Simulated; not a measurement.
# interstitial Li in Zn: molecular dynamics

The plan is to see whether the interstitial stays in its void or moves on. The start is relaxed first. Runs: 100 steps of 1 fs at constant energy, with velocities drawn for 1800 K; 140 steps of 1 fs at constant energy, with velocities drawn for 1260 K. The host cell (hcp) has 12 atoms; the extra atom is the last.

Program: an electronic-structure code. Level of theory: DFT PBE, plane waves, PAW, scalar-relativistic, no spin polarisation. These are calculated values, not measurements.

### 1 The system as given

The cell holds 13 atoms (LiZn12): a = 5.320 Å, b = 7.980 Å, c = 4.937 Å, α = 90.00°, β = 90.00°, γ = 120.00°.

Structure file:

```xyz
13
Lattice="5.3200 0.0000 0.0000 -3.9900 6.9109 0.0000 0.0000 0.0000 4.9370" Properties=species:S:1:pos:R:3 pbc="T T T"
Zn    0.0000    0.0000    0.0000
Zn    0.0000    1.5358    2.4685
Zn   -1.3300    2.3036    0.0000
Zn   -1.3300    3.8394    2.4685
Zn   -2.6600    4.6073    0.0000
Zn   -2.6600    6.1430    2.4685
Zn    2.6600    0.0000    0.0000
Zn    2.6600    1.5358    2.4685
Zn    1.3300    2.3036    0.0000
Zn    1.3300    3.8394    2.4685
Zn    0.0000    4.6073    0.0000
Zn    0.0000    6.1430    2.4685
Li    1.3292    5.3429    1.2663
```

### 2 Preparing the start

input.yaml

```yaml
accuracy: low
crystal:
  lattice:
    - [5.32, 0.0, 0.0]
    - [-3.99, 6.910883, 0.0]
    - [0.0, 0.0, 4.93696]
  atoms:
    - { symbol: Zn, position: [0.0, 0.0, 0.0] }
    - { symbol: Zn, position: [0.1666667, 0.2222222, 0.5] }
    - { symbol: Zn, position: [0.0, 0.3333333, 0.0] }
    - { symbol: Zn, position: [0.1666667, 0.5555556, 0.5] }
    - { symbol: Zn, position: [0.0, 0.6666667, 0.0] }
    - { symbol: Zn, position: [0.1666667, 0.8888889, 0.5] }
    - { symbol: Zn, position: [0.5, 0.0, 0.0] }
    - { symbol: Zn, position: [0.6666667, 0.2222222, 0.5] }
    - { symbol: Zn, position: [0.5, 0.3333333, 0.0] }
    - { symbol: Zn, position: [0.6666667, 0.5555556, 0.5] }
    - { symbol: Zn, position: [0.5, 0.6666667, 0.0] }
    - { symbol: Zn, position: [0.6666667, 0.8888889, 0.5] }
    - { symbol: Li, position: [0.82968, 0.7731091, 0.2564973] }
basis:
  ecutwfc: 420.0
kpoints:
  mp_grid: { grid: [2, 2, 2] }
hamiltonian:
  xc: pbe
scf:
  occupations: { method: fermi_dirac, width: 0.05 }
  lower_state_search: "off"
relax:
  f_tol: 0.08
  max_steps: 25
  adjacent_minimum: "off"
```

Command:

```
$ dft run input.yaml --threads 1 --pin off --max-ram 3072MiB --backend cpu --events-out ev --progress --plain --runs-dir out
```

Log, shortened:

```text
Warning: RAYON_NUM_THREADS=1 ignored (pool sized by the plan → 1); use --threads N
[...]
Pseudopotentials: kind: paw
Pseudopotential: Zn, paw, valence charge 12, recommended cutoff 420 eV (normal), Zn.paw
Pseudopotential: Li, paw, valence charge 3, recommended cutoff 420 eV (normal), Li.paw
Functional definition: PBE
[...]
Crystal: 13 atoms, lattice volume = 181.512 Å³
Basis set: ecut = 420 eV, 3531 PW (Γ), exchange–correlation on 72×108×72 points (8 copies of the dense FFT grid, shifted against one another)
Bands: 89, of which v1, the nominal top of the filled ones, is band 74 counted from 1 (73 counted from 0)
Symmetry: 1 space group operations
Space group: P1 (ITA 1), of the structure as read, at distance tolerance 5.7e-5 Å
k-points: 8
[...]
SCF iter   1: F=—  HF=-40029.620721 eV  |F-HF|=—  |Δ(HF+E_count)|=         —  Δρ=4.84e-3  dr2=1.84e-1  ethr=1.77e-3  ⟨swp⟩=7.4  Hψ=3215  notcnv=0  defer=17
[...]
relax step   1: F+E_penalty+E_count = -40029.58397680 eV  Δ(F+E_penalty+E_count) = +0.000e0 eV  max|allowed force component| = 2.552e0 eV/Å  Δτ_max = 0.0000 Å  (7 SCF iters, dr2 threshold 1.00e-4 eV, accepted)
[...]
relax step   7: F+E_penalty+E_count = -40032.32678658 eV  Δ(F+E_penalty+E_count) = -1.290e-1 eV  max|allowed force component| = 1.352e-1 eV/Å  Δτ_max = 0.2000 Å  (6 SCF iters, dr2 threshold 1.84e-5 eV, accepted)
[...]
relax step   8: F+E_penalty+E_count = -40032.41639777 eV  Δ(F+E_penalty+E_count) = -8.961e-2 eV  max|allowed force component| = 1.904e-1 eV/Å  Δτ_max = 0.1951 Å  (7 SCF iters, dr2 threshold 7.70e-6 eV, accepted)
```

### 3 The log goes on: start relaxed

The log, continued:

```text
preconditioner: auto → Resta (q_TF=auto, 2.634 Å⁻¹)  ε∞=10.3  [insulator: Δε(μ)=0.133 eV  Ē_g=10.912 eV  σ=0.050 eV  W_gap=0.57  n_scr=46 (ndim 8)  ℏωp=33.2 eV  f_vac=0.000  D(μ)=3.17/eV (n_scr^D=18)  ε∞_Penn≈10.3]
relax step   9: F+E_penalty+E_count = -40032.50161046 eV  Δ(F+E_penalty+E_count) = -8.521e-2 eV  max|allowed force component| = 8.129e-2 eV/Å  Δτ_max = 0.2000 Å  (6 SCF iters, dr2 threshold 1.53e-5 eV, accepted)
preconditioner: auto → Kerker (q_TF=auto, 2.634 Å⁻¹)  [metal: Δε(μ)=0.113 eV  Ē_g=10.900 eV  σ=0.050 eV  W_gap=0.42  n_scr=46 (ndim 8)  ℏωp=33.2 eV  f_vac=0.000  D(μ)=3.77/eV (n_scr^D=24)]
relax step  10: F+E_penalty+E_count = -40032.50751843 eV  Δ(F+E_penalty+E_count) = -5.908e-3 eV  max|allowed force component| = 2.579e-1 eV/Å  Δτ_max = 0.1821 Å  (9 SCF iters, accepted)
preconditioner: auto → Resta (q_TF=auto, 2.634 Å⁻¹)  ε∞=10.2  [insulator: Δε(μ)=0.256 eV  Ē_g=10.923 eV  σ=0.050 eV  W_gap=0.86  n_scr=46 (ndim 8)  ℏωp=33.2 eV  f_vac=0.000  D(μ)=0.99/eV (n_scr^D=2)  ε∞_Penn≈10.2]
relax step  11: F+E_penalty+E_count = -40032.63975002 eV  Δ(F+E_penalty+E_count) = -1.322e-1 eV  max|allowed force component| = 2.256e-1 eV/Å  Δτ_max = 0.2000 Å  (6 SCF iters, dr2 threshold 1.21e-5 eV, accepted)
preconditioner: auto → Resta (q_TF=auto, 2.634 Å⁻¹)  ε∞=10.2  [insulator: Δε(μ)=0.342 eV  Ē_g=10.941 eV  σ=0.050 eV  W_gap=0.93  n_scr=46 (ndim 8)  ℏωp=33.2 eV  f_vac=0.000  D(μ)=0.47/eV (n_scr^D=0)  ε∞_Penn≈10.2]
relax step  12: F+E_penalty+E_count = -40032.78396874 eV  Δ(F+E_penalty+E_count) = -1.442e-1 eV  max|allowed force component| = 1.601e-1 eV/Å  Δτ_max = 0.1949 Å  (6 SCF iters, dr2 threshold 3.90e-5 eV, accepted)
preconditioner: auto → Resta (q_TF=auto, 2.634 Å⁻¹)  ε∞=10.2  [insulator: Δε(μ)=0.416 eV  Ē_g=10.954 eV  σ=0.050 eV  W_gap=0.97  n_scr=46 (ndim 8)  ℏωp=33.2 eV  f_vac=0.000  D(μ)=0.23/eV (n_scr^D=0)  ε∞_Penn≈10.2]
relax step  13: F+E_penalty+E_count = -40032.92371409 eV  Δ(F+E_penalty+E_count) = -1.397e-1 eV  max|allowed force component| = 2.127e-1 eV/Å  Δτ_max = 0.1950 Å  (6 SCF iters, dr2 threshold 1.29e-5 eV, accepted)
preconditioner: auto → Resta (q_TF=auto, 2.634 Å⁻¹)  ε∞=10.2  [insulator: Δε(μ)=0.532 eV  Ē_g=10.956 eV  σ=0.050 eV  W_gap=0.99  n_scr=46 (ndim 8)  ℏωp=33.2 eV  f_vac=0.000  D(μ)=0.09/eV (n_scr^D=0)  ε∞_Penn≈10.2]
relax step  14: F+E_penalty+E_count = -40033.07257146 eV  Δ(F+E_penalty+E_count) = -1.489e-1 eV  max|allowed force component| = 2.028e-1 eV/Å  Δτ_max = 0.2000 Å  (6 SCF iters, dr2 threshold 2.28e-5 eV, accepted)
preconditioner: auto → Resta (q_TF=auto, 2.634 Å⁻¹)  ε∞=10.2  [insulator: Δε(μ)=0.447 eV  Ē_g=10.955 eV  σ=0.050 eV  W_gap=0.98  n_scr=46 (ndim 8)  ℏωp=33.2 eV  f_vac=0.000  D(μ)=0.16/eV (n_scr^D=0)  ε∞_Penn≈10.2]
relax step  15: F+E_penalty+E_count = -40033.21179452 eV  Δ(F+E_penalty+E_count) = -1.392e-1 eV  max|allowed force component| = 1.672e-1 eV/Å  Δτ_max = 0.2000 Å  (6 SCF iters, dr2 threshold 3.74e-5 eV, accepted)
preconditioner: auto → Resta (q_TF=auto, 2.634 Å⁻¹)  ε∞=10.2  [insulator: Δε(μ)=0.162 eV  Ē_g=10.954 eV  σ=0.050 eV  W_gap=0.66  n_scr=46 (ndim 8)  ℏωp=33.2 eV  f_vac=0.000  D(μ)=1.81/eV (n_scr^D=6)  ε∞_Penn≈10.2]
relax step  16: F+E_penalty+E_count = -40033.29710047 eV  Δ(F+E_penalty+E_count) = -8.531e-2 eV  max|allowed force component| = 1.032e-1 eV/Å  Δτ_max = 0.2000 Å  (6 SCF iters, dr2 threshold 1.90e-5 eV, accepted)
preconditioner: auto → Kerker (q_TF=auto, 2.634 Å⁻¹)  [metal: Δε(μ)=0.224 eV  Ē_g=10.970 eV  σ=0.050 eV  W_gap=0.49  n_scr=46 (ndim 8)  ℏωp=33.2 eV  f_vac=0.000  D(μ)=3.35/eV (n_scr^D=20)]
relax step  17: F+E_penalty+E_count = -40033.35890827 eV  Δ(F+E_penalty+E_count) = -6.181e-2 eV  max|allowed force component| = 1.162e-1 eV/Å  Δτ_max = 0.1949 Å  (9 SCF iters, accepted)
preconditioner: auto → Kerker (q_TF=auto, 2.634 Å⁻¹)  [metal: Δε(μ)=0.061 eV  Ē_g=10.942 eV  σ=0.050 eV  W_gap=0.29  n_scr=46 (ndim 8)  ℏωp=33.2 eV  f_vac=0.000  D(μ)=3.42/eV (n_scr^D=20)]
relax step  18: F+E_penalty+E_count = -40033.37132573 eV  Δ(F+E_penalty+E_count) = -1.242e-2 eV  max|allowed force component| = 2.802e-1 eV/Å  Δτ_max = 0.1959 Å  (9 SCF iters, accepted)
preconditioner: auto → Kerker (q_TF=auto, 2.634 Å⁻¹)  [metal: Δε(μ)=0.064 eV  Ē_g=10.954 eV  σ=0.050 eV  W_gap=0.30  n_scr=46 (ndim 8)  ℏωp=33.2 eV  f_vac=0.000  D(μ)=3.59/eV (n_scr^D=24)]
relax step  19: F+E_penalty+E_count = -40033.41045703 eV  Δ(F+E_penalty+E_count) = -3.913e-2 eV  max|allowed force component| = 5.410e-2 eV/Å  Δτ_max = 0.0843 Å  (7 SCF iters, dr2 threshold 7.85e-5 eV, accepted)
[...]
preconditioner: auto → Kerker (q_TF=auto, 2.634 Å⁻¹)  [metal: Δε(μ)=0.061 eV  Ē_g=10.957 eV  σ=0.050 eV  W_gap=0.29  n_scr=46 (ndim 8)  ℏωp=33.2 eV  f_vac=0.000  D(μ)=3.63/eV (n_scr^D=24)]
SCF iter   2: F=—  HF=-40033.410458 eV  |F-HF|=—  |Δ(HF+E_count)|=   1.55e-6  Δρ=2.00e-5  dr2=1.26e-6  ethr=1.73e-9  ⟨swp⟩=2.2  Hψ=1228  notcnv=0  defer=58
SCF iter   3: F=—  HF=-40033.410458 eV  |F-HF|=—  |Δ(HF+E_count)|=   1.81e-7  Δρ=1.86e-5  dr2=5.59e-7  ethr=8.59e-10  ⟨swp⟩=2.0  Hψ=1238  notcnv=0  defer=58
SCF iter   4: F=-40033.410458 eV  HF=-40033.410458 eV  |F-HF|=3.02e-8  |Δ(HF+E_count)|=   2.25e-7  Δρ=3.98e-6  dr2=6.13e-8  ethr=6.80e-11  ⟨swp⟩=3.2  Hψ=3128  notcnv=0
SCF 20 converged in 4 iterations: F = -40033.410458 eV  dr2 = 6.13e-8
relax step  20: F+E_penalty+E_count = -40033.41045802 eV  Δ(F+E_penalty+E_count) = -9.893e-7 eV  max|allowed force component| = 5.409e-2 eV/Å  Δτ_max = 0.0000 Å  (4 SCF iters, accepted)
SCF converged after 4 iterations
Free energy (F): -40033.410458 eV
Harris-Foulkes:  -40033.410458 eV  (|F-HF|=3.02e-8)
Internal energy: -40033.382418 eV  (E = F + TS)
E sigma→0 (E₀):  -40033.396438 eV
Entropy (-TS):   -0.028040 eV (-2.157 meV/atom)
Fermi energy:    11.384813 eV
--- Per-component energies (eV) ---
  E_band       = 578.759643
  E_kinetic    = 1603.940672
  E_local      = -18577.385913  (includes V_loc(G=0)·N_el)
  E_nonlocal   = 7285.209899
  E_hartree    = 7808.815383
  E_xc         = -1671.373108
  E_vxc        = -655.850680  (∫ρ·V_xc dr)
  E_paw        = -21907.993620  (= ΣΔE_a)
  E_vpaw       = -4694.774002  (= ΣTr[D̂ρ^β])
  E_aug_tail   = -0.004308  (compensation charges beyond the density's cutoff)
  E_ewald      = -14574.591424
  E_smearing   = -0.028040  (= −TS)
  E_closure    = -0.000000  (closes the sum)
  Σ components = -40033.410458   (vs F -40033.410458, Δ=0.00e0)
--- Forces (eV/Å), atoms counted from 1 ---
  atom   1  Zn    -0.00615492    -0.02051944    -0.00219693
  atom   2  Zn     0.00492242    -0.03071741     0.01374151
  atom   3  Zn     0.00689679     0.03651853    -0.02812063
  atom   4  Zn     0.00560015     0.00825533     0.01183811
  atom   5  Zn    -0.01078750    -0.00863006     0.01561275
  atom   6  Zn     0.00653501    -0.03211750    -0.02014479
  atom   7  Zn    -0.02822565    -0.05407940     0.02417554
  atom   8  Zn     0.02157422    -0.00807969     0.01623208
  atom   9  Zn    -0.02585989     0.03843418    -0.00449979
  atom  10  Zn     0.01210083     0.05149862    -0.02009668
  atom  11  Zn     0.01950210     0.00705695     0.04423833
  atom  12  Zn    -0.00887513     0.00621925    -0.04878535
  atom  13  Li     0.00268489     0.00631209    -0.00204048
  max |Σ_I F_I| component: 1.51e-4 eV/Å
--- Relaxed structure (20 steps of the walk, 20 accepted, 0 SCFs on fresh bases) ---
  F+E_penalty+E_count = -40033.41045802 eV   max|allowed force component| = 5.409e-2 eV/Å
  atoms:
    - { symbol: Zn, position: [-0.08823090756676003, 0.0055907802702138834, -0.053205434370024056] }
    - { symbol: Zn, position: [0.14729037298643527, 0.1590147573430122, 0.4077383179029801] }
    - { symbol: Zn, position: [-0.020297279642500277, 0.395714987300781, 0.09268412511485596] }
    - { symbol: Zn, position: [0.2153476708869713, 0.5492842483874291, 0.5538697591871496] }
    - { symbol: Zn, position: [-0.16908773261969767, 0.628159233944335, -0.21621890751475287] }
    - { symbol: Zn, position: [0.2970799059582763, 0.9291480550526899, 0.7170550568530016] }
    - { symbol: Zn, position: [0.5213088634052133, 0.08386616954532303, 0.170671496786389] }
    - { symbol: Zn, position: [0.7577931057608027, 0.23600716732431098, 0.6314501373351395] }
    - { symbol: Zn, position: [0.37229353050626124, 0.31764972543795983, -0.1307260771835044] }
    - { symbol: Zn, position: [0.606868057932464, 0.47035345081018554, 0.33111434514068105] }
    - { symbol: Zn, position: [0.44757490541158357, 0.6963511387597805, 0.024639526732461666] }
    - { symbol: Zn, position: [0.6784174649946185, 0.8581408883165684, 0.4764026317298362] }
    - { symbol: Li, position: [1.0633222419863313, 0.7771618975074118, 0.2510223222857863] }
```

Wall time 1.7 min (1 thread of Intel Xeon Platinum 8488C (Sapphire Rapids), shared host); peak memory 0.54 GiB.

The steps of the relaxation:

```
step  energy from step 1 (eV/cell)  largest force component (eV/Å)
   1                        0.0000                          2.5518
   2                       -1.0827                          1.6677
   3                       -2.1831                          0.3895
   4                       -2.4664                          0.2461
   5                       -2.5736                          0.1602
   6                       -2.6138                          0.2082
   7                       -2.7428                          0.1352
   8                       -2.8324                          0.1904
   9                       -2.9176                          0.0813
  10                       -2.9235                          0.2579
  11                       -3.0558                          0.2256
  12                       -3.2000                          0.1601
  13                       -3.3397                          0.2127
  14                       -3.4886                          0.2028
  15                       -3.6278                          0.1672
  16                       -3.7131                          0.1032
  17                       -3.7749                          0.1162
  18                       -3.7873                          0.2802
  19                       -3.8265                          0.0541
  20                       -3.8265                          0.0541
```

Step 1 is the start. Step 20 solves the same geometry again.

The atom that moved most is Zn5, by 1.33 Å.

### 4 Run 1

100 steps of 1 fs at constant energy, with velocities drawn for 1800 K, from the relaxed start.

input.yaml

```yaml
accuracy: low
crystal:
  lattice:
    - [5.32, 0.0, 0.0]
    - [-3.99, 6.910883, 0.0]
    - [0.0, 0.0, 4.93696]
  atoms:
    - { symbol: Zn, position: [-0.08823091, 0.00559078, -0.05320543] }
    - { symbol: Zn, position: [0.14729037, 0.15901476, 0.40773832] }
    - { symbol: Zn, position: [-0.02029728, 0.39571499, 0.09268413] }
    - { symbol: Zn, position: [0.21534767, 0.54928425, 0.55386976] }
    - { symbol: Zn, position: [-0.16908773, 0.62815923, -0.21621891] }
    - { symbol: Zn, position: [0.29707991, 0.92914806, 0.71705506] }
    - { symbol: Zn, position: [0.52130886, 0.08386617, 0.1706715] }
    - { symbol: Zn, position: [0.75779311, 0.23600717, 0.63145014] }
    - { symbol: Zn, position: [0.37229353, 0.31764973, -0.13072608] }
    - { symbol: Zn, position: [0.60686806, 0.47035345, 0.33111435] }
    - { symbol: Zn, position: [0.44757491, 0.69635114, 0.02463953] }
    - { symbol: Zn, position: [0.67841746, 0.85814089, 0.47640263] }
    - { symbol: Li, position: [1.06332224, 0.7771619, 0.25102232] }
basis:
  ecutwfc: 420.0
kpoints:
  mp_grid: { grid: [2, 2, 2] }
hamiltonian:
  xc: pbe
scf:
  occupations: { method: fermi_dirac, width: 0.05 }
  lower_state_search: "off"
md:
  timestep: 1
  n_steps: 100
  ensemble: nve
  temperature: 1800.0
  initial_velocities: maxwell_boltzmann
  seed: 43559
```

Command:

```
$ dft run input.yaml --threads 1 --pin off --max-ram 3072MiB --backend cpu --events-out ev --progress --plain --runs-dir out
```

Log, shortened:

```text
Warning: md: disabling space-group detection — thermal motion breaks the input geometry's symmetry, so no spatial operation reduces the k-mesh or symmetrises the density; time reversal is kept, so that k and −k are solved as one point where they differ and the mesh holds both, and exact [...]
Warning: RAYON_NUM_THREADS=1 ignored (pool sized by the plan → 1); use --threads N
[...]
Pseudopotentials: kind: paw
Pseudopotential: Zn, paw, valence charge 12, recommended cutoff 420 eV (normal), Zn.paw
Pseudopotential: Li, paw, valence charge 3, recommended cutoff 420 eV (normal), Li.paw
[...]
md step    12: t =    12.00 fs  T =  1530.7 K  F+E_penalty+E_count = -40032.99253056 eV  E_kin = 2.374346 eV  conserved = -40030.61818477 eV  (4 SCF iters)
[...]
md step    18: t =    18.00 fs  T =  1285.3 K  F+E_penalty+E_count = -40032.61164507 eV  E_kin = 1.993664 eV  conserved = -40030.61798135 eV  (2 SCF iters)
[...]
md step    24: t =    24.00 fs  T =  1061.4 K  F+E_penalty+E_count = -40032.26425568 eV  E_kin = 1.646357 eV  conserved = -40030.61789847 eV  (2 SCF iters)
md step    25: t =    25.00 fs  T =  1029.3 K  F+E_penalty+E_count = -40032.21442858 eV  E_kin = 1.596528 eV  conserved = -40030.61790078 eV  (3 SCF iters)
```

### 5 More of the same log: dynamics from the start

The log, continued, shortened:

```text
md step    26: t =    26.00 fs  T =   998.7 K  F+E_penalty+E_count = -40032.16708345 eV  E_kin = 1.549176 eV  conserved = -40030.61790710 eV  (3 SCF iters)
[...]
md step    43: t =    43.00 fs  T =   641.8 K  F+E_penalty+E_count = -40031.61337867 eV  E_kin = 0.995444 eV  conserved = -40030.61793478 eV  (2 SCF iters)
[...]
  atom   4  Zn    -0.05364854     0.56648952    -0.71797238
  atom   5  Zn    -0.29241319    -0.19954983     0.10394081
  atom   6  Zn     0.25570034     0.44872925    -0.25246942
  atom   7  Zn     0.47512108     0.26218360    -0.33075132
  atom   8  Zn    -0.75562191     0.05984692     0.19401817
[...]
--- MD trajectory: 100 steps, t = 0.0 → 100.0 fs ---
  final state: T = 858.4 K   F+E_penalty+E_count = -40031.94950648 eV   E_kin = 1.331466 eV
  conserved energy: peak-to-peak 6.140e-4 eV (4.723e-5 eV/atom) over 100.0 fs
```

It took 6.1 min on 1 thread of Intel Xeon Platinum 8488C (Sapphire Rapids), shared host; peak memory 0.62 GiB.

### 6 What the atoms did

One step in 4; energies are changes from step 0; msd is the mean square displacement from the start, the centre of mass held:

```
time (fs)  T (K)  potential energy change (meV/atom)  total energy change (meV/atom)  msd Zn (Å²)  msd Li (Å²)
      0.0   1800                                 0.0                            0.00        0.000        0.000
      4.0   1765                                 4.1                            0.00        0.001        0.011
      8.0   1670                                15.5                            0.01        0.004        0.041
     12.0   1531                                32.1                            0.02        0.009        0.080
     16.0   1368                                51.6                            0.03        0.015        0.117
     20.0   1206                                71.0                            0.04        0.022        0.141
     24.0   1061                                88.2                            0.04        0.031        0.148
     28.0    942                               102.4                            0.04        0.040        0.138
     32.0    844                               114.1                            0.04        0.049        0.121
     36.0    760                               124.1                            0.03        0.058        0.107
     40.0    687                               132.8                            0.04        0.066        0.102
     44.0    629                               139.8                            0.04        0.074        0.110
     48.0    596                               143.8                            0.05        0.081        0.123
     52.0    597                               143.5                            0.05        0.087        0.136
     56.0    637                               138.8                            0.04        0.093        0.142
     60.0    704                               130.8                            0.03        0.098        0.139
     64.0    778                               121.9                            0.02        0.102        0.131
     68.0    842                               114.3                            0.02        0.106        0.122
     72.0    886                               109.1                            0.02        0.110        0.116
     76.0    907                               106.6                            0.02        0.114        0.112
     80.0    910                               106.2                            0.03        0.118        0.108
     84.0    901                               107.3                            0.03        0.121        0.102
     88.0    887                               109.0                            0.03        0.125        0.092
     92.0    873                               110.7                            0.03        0.129        0.076
     96.0    864                               111.8                            0.03        0.133        0.056
    100.0    858                               112.4                            0.03        0.137        0.033
```

time (fs), T (K) and a bar:
```
      0.0       1800 ##############################
      4.0       1765 #############################
      9.0       1639 ##########################
     13.0       1491 ######################
     17.0       1326 ##################
     22.0       1130 #############
     26.0        999 ##########
     30.0        891 #######
     35.0        780 #####
     39.0        705 ###
     43.0        642 #
     48.0        596 
     52.0        597 
     57.0        652 #
     61.0        723 ###
     65.0        796 #####
     70.0        867 #######
     74.0        899 ########
     78.0        910 ########
     83.0        904 ########
     87.0        891 #######
     91.0        876 #######
     96.0        864 #######
    100.0        858 #######
```

(Continued in part 2 of 3.)
